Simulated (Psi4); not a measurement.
# r2SCAN/6-31G(d) (spherical functions, sweep point 3) run of CuNH2 (SMILES [NH2][Cu])

Aim: the vertical singlet–triplet gap of CuNH2 at r2SCAN/6-31G* (spherical functions, sweep point 3), from 2 runs. 

Program for the calculation: Psi4 1.11.

4 further runs of the same task are left out: 4 set aside as unsound or not needed.

### Step 1. Starting point

CuNH2: 4 atoms, total charge 0, spin state singlet. As SMILES, `[NH2][Cu]`. The coordinates come from a PBE0-D4/def2-TZVP relaxation.

Bond lengths: N1–Cu2 1.830 Å, N1–H3 1.019 Å, N1–H4 1.019 Å. Angles: Cu2–N1–H3 107.0°, Cu2–N1–H4 107.0°, H3–N1–H4 104.5°.

### Step 2. The energy at r2SCAN/6-31G(d) (spherical functions, sweep point 3)

Contents of calc.inp:

```
memory 1600 mb

molecule {
  0 1
  N     -0.277300     0.250900     0.117500
  Cu     1.383600    -0.301600     0.652600
  H     -0.862400    -0.581500     0.055500
  H     -0.188400     0.571900    -0.845900
  symmetry c1
}

set basis 6-31G*
set puream true
set scf_type pk
set dft_radial_points 35
set dft_spherical_points 110

result, w = energy("r2scan", return_wfn=True)
```

Started as:

```bash
$ psi4 calc.inp calc.out -n 1
```

calc.out:

```text
Psi4 1.11 release

   => Loading Basis Set <=

    Name: 6-31G*
    Role: ORBITAL
    Keyword: BASIS

         ---------------------------------------------------------
                                   SCF
                              RKS Reference
                        1 Threads,   1525 MiB Core
         ---------------------------------------------------------

  ==> Geometry <==

    Molecular point group: c1
    Full point group: C1

    Geometry (in Angstrom), charge = 0, multiplicity = 1:

       Center              X                  Y                   Z               Mass
    ------------   -----------------  -----------------  -----------------  -----------------
         N           -1.317566779321     0.446925326116    -0.413437590722    14.003074004430
         CU           0.343333220679    -0.105574673884     0.121662409278    62.929597720000
         H           -1.902666779321    -0.385474673884    -0.475437590722     1.007825032230
         H           -1.228666779321     0.767925326116    -1.376837590722     1.007825032230

  Running in c1 symmetry.

  Rotational constants: A =      9.28570  B =      0.37218  C =      0.36571 [cm^-1]
  Rotational constants: A = 278378.42078  B =  11157.72144  C =  10963.59142 [MHz]
  Nuclear repulsion =   79.397725323578655

  Charge       = 0
  Multiplicity = 1
  Electrons    = 38
  Nalpha       = 19
  Nbeta        = 19

  ==> Algorithm <==

  SCF Algorithm Type is PK.
  DIIS enabled.
  MOM disabled.
  Fractional occupation disabled.
  Guess Type is SAD.
  Energy threshold   = 1.00e-06
  Density threshold  = 1.00e-06
  Integral threshold = 1.00e-12

  ==> Primary Basis <==

  Basis Set: 6-31G*
    Blend: 6-31G*
    Number of shells: 22
    Number of basis functions: 52
    Number of Cartesian functions: 58
    Spherical Harmonics?: true
    Max angular momentum: 3

  ==> DFT Potential <==

   => LibXC <=

    Version 7.1.2

   => Composite Functional: R2SCAN <=

    r2SCAN Meta-GGA XC Functional  (0.1021/acs.jpclett.0c02405)

    Deriv               =              1
    GGA                 =           TRUE
    Meta                =           TRUE

    Exchange Hybrid     =          FALSE
    MP2 Hybrid          =          FALSE

   => Exchange Functionals <=

    1.0000   XC_MGGA_X_R2SCAN

   => Correlation Functionals <=

    1.0000   XC_MGGA_C_R2SCAN

   => LibXC Density Thresholds  <==

    XC_MGGA_C_R2SCAN:  1.00E-15
    XC_MGGA_X_R2SCAN:  1.00E-11

   => Molecular Quadrature <=

    Radial Scheme          =       TREUTLER
    Pruning Scheme         =           NONE
    Nuclear Scheme         =       TREUTLER

    Blocking Scheme        =         OCTREE
    BS radius alpha        =              1
    Pruning alpha          =              1
    Radial Points          =             35
    Spherical Points       =            110
    Total Points           =          15071
    Total Blocks           =            155
    Max Points             =            255
    Max Functions          =             52
    Weights Tolerance      =       1.00E-15

  ==> Integral Setup <==

  Using in-core PK algorithm.
   Calculation information:
      Number of atoms:                   4
      Number of AO shells:              22
      Number of primitives:             66
      Number of atomic orbitals:        58
      Number of basis functions:        52

      Integral cutoff                 1.00e-12
      Number of threads:                 1

  Performing in-core PK
  Using 1900262 doubles for integral storage.
  We computed 31358 shell quartets total.
  Whereas there are 32131 unique shell quartets.

  ==> DiskJK: Disk-Based J/K Matrices <==

    J tasked:                  Yes
    K tasked:                   No
    wK tasked:                  No
    Memory [MiB]:             1094
    Schwarz Cutoff:          1E-12

  Cached 100.0% of DFT collocation blocks in 0.049 [GiB].

  Minimum eigenvalue in the overlap matrix is 2.7006200218E-02.
  Reciprocal condition number of the overlap matrix is 6.1686436894E-03.
    Using symmetric orthogonalization.

  ==> Pre-Iterations <==

  SCF Guess: Superposition of Atomic Densities via on-the-fly atomic UHF (no occupation information).

   -------------------------
    Irrep   Nso     Nmo
   -------------------------
     A         52      52
   -------------------------
    Total      52      52
   -------------------------

  ==> Iterations <==

                        Total Energy        Delta E     RMS |[F,P]|

   @RKS iter SAD: -1693.72561080774858   -1.69373e+03   0.00000e+00
   @RKS iter   1: -1693.37085902205513    3.54752e-01   6.17663e-02 ADIIS/DIIS
   @RKS iter   2: -1658.42382233446142    3.49470e+01   1.28728e-01 ADIIS
   @RKS iter   3: -1694.71541255449915   -3.62916e+01   4.51440e-02 ADIIS/DIIS
   @RKS iter   4: -1695.83254237681695   -1.11713e+00   1.52432e-02 ADIIS/DIIS
   @RKS iter   5: -1695.91714344057687   -8.46011e-02   1.19381e-02 ADIIS/DIIS
   @RKS iter   6: -1696.06797217482631   -1.50829e-01   7.35264e-03 ADIIS/DIIS
   @RKS iter   7: -1696.10781450066588   -3.98423e-02   2.01217e-03 ADIIS/DIIS
   @RKS iter   8: -1696.11093558306675   -3.12108e-03   8.54628e-04 ADIIS/DIIS
   @RKS iter   9: -1696.11154985911253   -6.14276e-04   2.34402e-04 ADIIS/DIIS
   @RKS iter  10: -1696.11159536531636   -4.55062e-05   2.62182e-05 DIIS
   @RKS iter  11: -1696.11159594698438   -5.81668e-07   1.19500e-06 DIIS
   @RKS iter  12: -1696.11159594727837   -2.93994e-10   1.78097e-06 DIIS
   @RKS iter  13: -1696.11159595030017   -3.02180e-09   1.74948e-07 DIIS
  Energy and wave function converged.

  ==> Post-Iterations <==

   Electrons on quadrature grid:
      Ntotal   =   38.0015293894 ; deviation = 1.529e-03

    Orbital Energies [Eh]
    ---------------------

    Doubly Occupied:

       1A   -322.391674     2A    -38.664497     3A    -33.841653
       4A    -33.828869     5A    -33.828567     6A    -14.138403
       7A     -4.212608     8A     -2.711718     9A     -2.681872
      10A     -2.680684    11A     -0.770487    12A     -0.410492
      13A     -0.316819    14A     -0.227366    15A     -0.170613
      16A     -0.169851    17A     -0.155222    18A     -0.147693
      19A     -0.147014

    Virtual:

      20A     -0.096942    21A      0.002499    22A      0.010905
      23A      0.053834    24A      0.162861    25A      0.170769
      26A      0.205761    27A      0.261514    28A      0.269814
      29A      0.398845    30A      0.760626    31A      0.783811
      32A      0.824314    33A      0.947596    34A      0.995000
      35A      1.301406    36A      1.606358    37A      1.607449
      38A      1.701744    39A      2.010474    40A      2.014425
      41A      2.076033    42A      2.113948    43A      2.120076
      44A      2.364965    45A      2.371904    46A      2.430899
      47A      2.432758    48A      2.436757    49A      2.523500
      50A      2.615986    51A      2.621131    52A      2.984360

    Final Occupation by Irrep:
              A
    DOCC [    19 ]
    NA   [    19 ]
    NB   [    19 ]

  @RKS Final Energy: -1696.11159595030017

   => Energetics <=

    Nuclear Repulsion Energy =             79.3977253235786549
    One-Electron Energy =               -2521.3538746934564188
    Two-Electron Energy =                 820.7341677877368511
    DFT Exchange-Correlation Energy =     -74.8896143681590161
    Empirical Dispersion Energy =           0.0000000000000000
    VV10 Nonlocal Energy =                  0.0000000000000000
    Total Energy =                      -1696.1115959503001704

Computation Completed

Properties will be evaluated at   0.000000,   0.000000,   0.000000 [a0]

Properties computed using the SCF density matrix

 Multipole Moments:

 ------------------------------------------------------------------------------------
     Multipole            Electronic (a.u.)      Nuclear  (a.u.)        Total (a.u.)
 ------------------------------------------------------------------------------------

 L = 1.  Multiply by 2.5417464519 to convert [e a0] to [Debye]
 Dipole X            :          5.2197586           -4.5308784            0.6888802
 Dipole Y            :         -1.2920594            0.8489829           -0.4430765
 Dipole Z            :          2.2501764           -2.3019292           -0.0517528
 Magnitude           :                                                    0.8207016

 ------------------------------------------------------------------------------------

	total time  =          2 seconds =       0.03 minutes

    Psi4 run time: 0:00:01.28
```

It took 2 s on 1 thread of Intel Xeon 6975P-C (Granite Rapids), shared host; peak memory 0.28 GiB.

### Step 3. The triplet

calc.inp, as its differences from that of step 2:

```diff
@@ -2,4 +2,4 @@
 
-molecule {
-  0 1
+molecule geom {
+  0 3
   N     -0.277300     0.250900     0.117500
@@ -12,2 +12,3 @@
 set basis 6-31G*
+set reference uks
 set puream true
@@ -16,2 +17,3 @@
 set dft_spherical_points 110
+set maxiter 150
```

Started as:

```bash
$ psi4 -n 1 calc.inp calc.out
```

calc.out:

```text
Psi4 1.11 release

   => Loading Basis Set <=

    Name: 6-31G*
    Role: ORBITAL
    Keyword: BASIS

         ---------------------------------------------------------
                                   SCF
                              UKS Reference
                        1 Threads,   1525 MiB Core
         ---------------------------------------------------------

  ==> Geometry <==

    Molecular point group: c1
    Full point group: C1

    Geometry (in Angstrom), charge = 0, multiplicity = 3:

       Center              X                  Y                   Z               Mass
    ------------   -----------------  -----------------  -----------------  -----------------
         N           -1.317566779321     0.446925326116    -0.413437590722    14.003074004430
         CU           0.343333220679    -0.105574673884     0.121662409278    62.929597720000
         H           -1.902666779321    -0.385474673884    -0.475437590722     1.007825032230
         H           -1.228666779321     0.767925326116    -1.376837590722     1.007825032230

  Running in c1 symmetry.

  Rotational constants: A =      9.28570  B =      0.37218  C =      0.36571 [cm^-1]
  Rotational constants: A = 278378.42078  B =  11157.72144  C =  10963.59142 [MHz]
  Nuclear repulsion =   79.397725323578655

  Charge       = 0
  Multiplicity = 3
  Electrons    = 38
  Nalpha       = 20
  Nbeta        = 18

  ==> Algorithm <==

  SCF Algorithm Type is PK.
  DIIS enabled.
  MOM disabled.
  Fractional occupation disabled.
  Guess Type is SAD.
  Energy threshold   = 1.00e-06
  Density threshold  = 1.00e-06
  Integral threshold = 1.00e-12

  ==> Primary Basis <==

  Basis Set: 6-31G*
    Blend: 6-31G*
    Number of shells: 22
    Number of basis functions: 52
    Number of Cartesian functions: 58
    Spherical Harmonics?: true
    Max angular momentum: 3

  ==> DFT Potential <==

   => LibXC <=

    Version 7.1.2

   => Composite Functional: R2SCAN <=

    r2SCAN Meta-GGA XC Functional  (0.1021/acs.jpclett.0c02405)

    Deriv               =              1
    GGA                 =           TRUE
    Meta                =           TRUE

    Exchange Hybrid     =          FALSE
    MP2 Hybrid          =          FALSE

   => Exchange Functionals <=

    1.0000   XC_MGGA_X_R2SCAN

   => Correlation Functionals <=

    1.0000   XC_MGGA_C_R2SCAN

   => LibXC Density Thresholds  <==

    XC_MGGA_C_R2SCAN:  1.00E-15
    XC_MGGA_X_R2SCAN:  1.00E-11

   => Molecular Quadrature <=

    Radial Scheme          =       TREUTLER
    Pruning Scheme         =           NONE
    Nuclear Scheme         =       TREUTLER

    Blocking Scheme        =         OCTREE
    BS radius alpha        =              1
    Pruning alpha          =              1
    Radial Points          =             35
    Spherical Points       =            110
    Total Points           =          15071
    Total Blocks           =            155
    Max Points             =            255
    Max Functions          =             52
    Weights Tolerance      =       1.00E-15

  ==> Integral Setup <==

  Using in-core PK algorithm.
   Calculation information:
      Number of atoms:                   4
      Number of AO shells:              22
      Number of primitives:             66
      Number of atomic orbitals:        58
      Number of basis functions:        52

      Integral cutoff                 1.00e-12
      Number of threads:                 1

  Performing in-core PK
  Using 1900262 doubles for integral storage.
  We computed 31358 shell quartets total.
  Whereas there are 32131 unique shell quartets.

  ==> DiskJK: Disk-Based J/K Matrices <==

    J tasked:                  Yes
    K tasked:                   No
    wK tasked:                  No
    Memory [MiB]:             1094
    Schwarz Cutoff:          1E-12

  Cached 100.0% of DFT collocation blocks in 0.049 [GiB].

  Minimum eigenvalue in the overlap matrix is 2.7006200218E-02.
  Reciprocal condition number of the overlap matrix is 6.1686436894E-03.
    Using symmetric orthogonalization.

  ==> Pre-Iterations <==

  SCF Guess: Superposition of Atomic Densities via on-the-fly atomic UHF (no occupation information).

   -------------------------
    Irrep   Nso     Nmo
   -------------------------
     A         52      52
   -------------------------
    Total      52      52
   -------------------------

  ==> Iterations <==

                        Total Energy        Delta E     RMS |[F,P]|

   @UKS iter SAD: -1693.72561080774858   -1.69373e+03   0.00000e+00
   @UKS iter   1: -1693.17604199804828    5.49569e-01   6.20658e-02 ADIIS/DIIS
   @UKS iter   2: -1657.36910709485915    3.58069e+01   1.33152e-01 ADIIS
   @UKS iter   3: -1694.67943376474682   -3.73103e+01   4.75921e-02 ADIIS/DIIS
   @UKS iter   4: -1695.98464186197066   -1.30521e+00   1.10149e-02 ADIIS/DIIS
   @UKS iter   5: -1696.00342117748301   -1.87793e-02   8.76755e-03 ADIIS/DIIS
   @UKS iter   6: -1696.06842306776412   -6.50019e-02   2.68069e-03 ADIIS/DIIS
   @UKS iter   7: -1696.07866647998117   -1.02434e-02   8.04605e-04 ADIIS/DIIS
   @UKS iter   8: -1696.07905119716384   -3.84717e-04   5.97829e-04 ADIIS/DIIS
   @UKS iter   9: -1696.07944080469611   -3.89608e-04   1.90727e-04 ADIIS/DIIS
   @UKS iter  10: -1696.07954409259901   -1.03288e-04   1.15256e-04 ADIIS/DIIS
   @UKS iter  11: -1696.07958056452185   -3.64719e-05   7.31331e-05 DIIS
   @UKS iter  12: -1696.07962978270280   -4.92182e-05   1.64986e-05 DIIS
   @UKS iter  13: -1696.07964315691902   -1.33742e-05   2.28660e-05 DIIS
   @UKS iter  14: -1696.07964757117361   -4.41425e-06   3.77669e-06 DIIS
   @UKS iter  15: -1696.07964825280942   -6.81636e-07   1.07254e-06 DIIS
   @UKS iter  16: -1696.07964826155035   -8.74093e-09   4.87895e-07 DIIS
  Energy and wave function converged.

  ==> Post-Iterations <==

   Electrons on quadrature grid:
      Nalpha   =   20.0007807224 ; deviation = 7.807e-04
      Nbeta    =   18.0007487133 ; deviation = 7.487e-04
      Ntotal   =   38.0015294357 ; deviation = 1.529e-03

   @Spin Contamination Metric:   3.605457117E-03
   @S^2 Expected:                2.000000000E+00
   @S^2 Observed:                2.003605457E+00
   @S   Expected:                1.000000000E+00
   @S   Observed:                1.000000000E+00

    Orbital Energies [Eh]
    ---------------------

    Alpha Occupied:

       1A   -322.480664     2A    -38.764881     3A    -33.949147
       4A    -33.930695     5A    -33.914575     6A    -14.166014
       7A     -4.319032     8A     -2.829655     9A     -2.794479
      10A     -2.762944    11A     -0.807473    12A     -0.441614
      13A     -0.363994    14A     -0.316215    15A     -0.247785
      16A     -0.247582    17A     -0.242610    18A     -0.236972
      19A     -0.231931    20A     -0.146555

    Alpha Virtual:

      21A     -0.020294    22A     -0.016356    23A      0.032983
      24A      0.129845    25A      0.144662    26A      0.181090
      27A      0.228268    28A      0.239305    29A      0.348233
      30A      0.730174    31A      0.736179    32A      0.788913
      33A      0.919440    34A      0.965041    35A      1.257506
      36A      1.556721    37A      1.561014    38A      1.646605
      39A      1.941339    40A      1.943407    41A      2.030287
      42A      2.049260    43A      2.065656    44A      2.318243
      45A      2.323110    46A      2.372376    47A      2.372557
      48A      2.381188    49A      2.477256    50A      2.556069
      51A      2.568320    52A      2.921742

    Beta Occupied:

       1A   -322.479735     2A    -38.747614     3A    -33.926950
       4A    -33.916431     5A    -33.909944     6A    -14.156837
       7A     -4.273324     8A     -2.756483     9A     -2.753464
      10A     -2.743708    11A     -0.787760    12A     -0.434340
      13A     -0.346901    14A     -0.242506    15A     -0.232243
      16A     -0.227889    17A     -0.208397    18A     -0.199973

    Beta Virtual:

      19A     -0.163824    20A     -0.074682    21A      0.008342
      22A      0.016405    23A      0.043283    24A      0.147148
      25A      0.153032    26A      0.199055    27A      0.242512
      28A      0.243852    29A      0.374592    30A      0.736148
      31A      0.779710    32A      0.804229    33A      0.930052
      34A      0.978922    35A      1.285829    36A      1.581948
      37A      1.586701    38A      1.678748    39A      1.969336
      40A      1.970975    41A      2.055570    42A      2.099587
      43A      2.118725    44A      2.342881    45A      2.369732
      46A      2.390663    47A      2.394187    48A      2.414856
      49A      2.499707    50A      2.588585    51A      2.596431
      52A      2.951396

    Final Occupation by Irrep:
              A
    DOCC [    18 ]
    SOCC [     2 ]
    NA   [    20 ]
    NB   [    18 ]

  @UKS Final Energy: -1696.07964826155035

   => Energetics <=

    Nuclear Repulsion Energy =             79.3977253235786549
    One-Electron Energy =               -2518.7762736840350044
    Two-Electron Energy =                 818.1160527391277810
    DFT Exchange-Correlation Energy =     -74.8171526402216784
    Empirical Dispersion Energy =           0.0000000000000000
    VV10 Nonlocal Energy =                  0.0000000000000000
    Total Energy =                      -1696.0796482615503464

  UHF NO Occupations:
  HONO-2 :   18  A 1.9991554
  HONO-1 :   19  A 1.0000000
  HONO-0 :   20  A 1.0000000
  LUNO+0 :   21  A 0.0008446
  LUNO+1 :   22  A 0.0003625
  LUNO+2 :   23  A 0.0003273
  LUNO+3 :   24  A 0.0000944

Computation Completed

Properties will be evaluated at   0.000000,   0.000000,   0.000000 [a0]

Properties computed using the SCF density matrix

 Multipole Moments:

 ------------------------------------------------------------------------------------
     Multipole            Electronic (a.u.)      Nuclear  (a.u.)        Total (a.u.)
 ------------------------------------------------------------------------------------

 L = 1.  Multiply by 2.5417464519 to convert [e a0] to [Debye]
 Dipole X            :          4.2651626           -4.5308784           -0.2657158
 Dipole Y            :         -1.1269838            0.8489829           -0.2780009
 Dipole Z            :          1.7474859           -2.3019292           -0.5544432
 Magnitude           :                                                    0.6747568

 ------------------------------------------------------------------------------------

	total time  =          2 seconds =       0.03 minutes

    Psi4 run time: 0:00:01.69
```

It took 2.5 s on 1 thread of Intel Xeon 6975P-C (Granite Rapids), shared host; peak memory 0.28 GiB.

### Step 4. Summary of results

Level: r2SCAN/6-31G* (spherical functions, sweep point 3).

| quantity | value |
| --- | --- |
| singlet: total energy | -1696.11160 Eh |
| singlet: dipole moment | 2.09 D |
| singlet: HOMO energy | -4.00 eV |
| singlet: LUMO energy | -2.64 eV |
| singlet: HOMO–LUMO gap | 1.36 eV |
| triplet: total energy | -1696.07965 Eh |
| triplet: dipole moment | 1.72 D |
| triplet: HOMO energy (highest over α and β) | -3.99 eV |
| triplet: ⟨S²⟩ | 2.004 |
| vertical energy of the triplet above the singlet | 0.869 eV |

In words: At this shape the triplet lies 0.87 eV (20.0 kcal/mol) above the singlet.
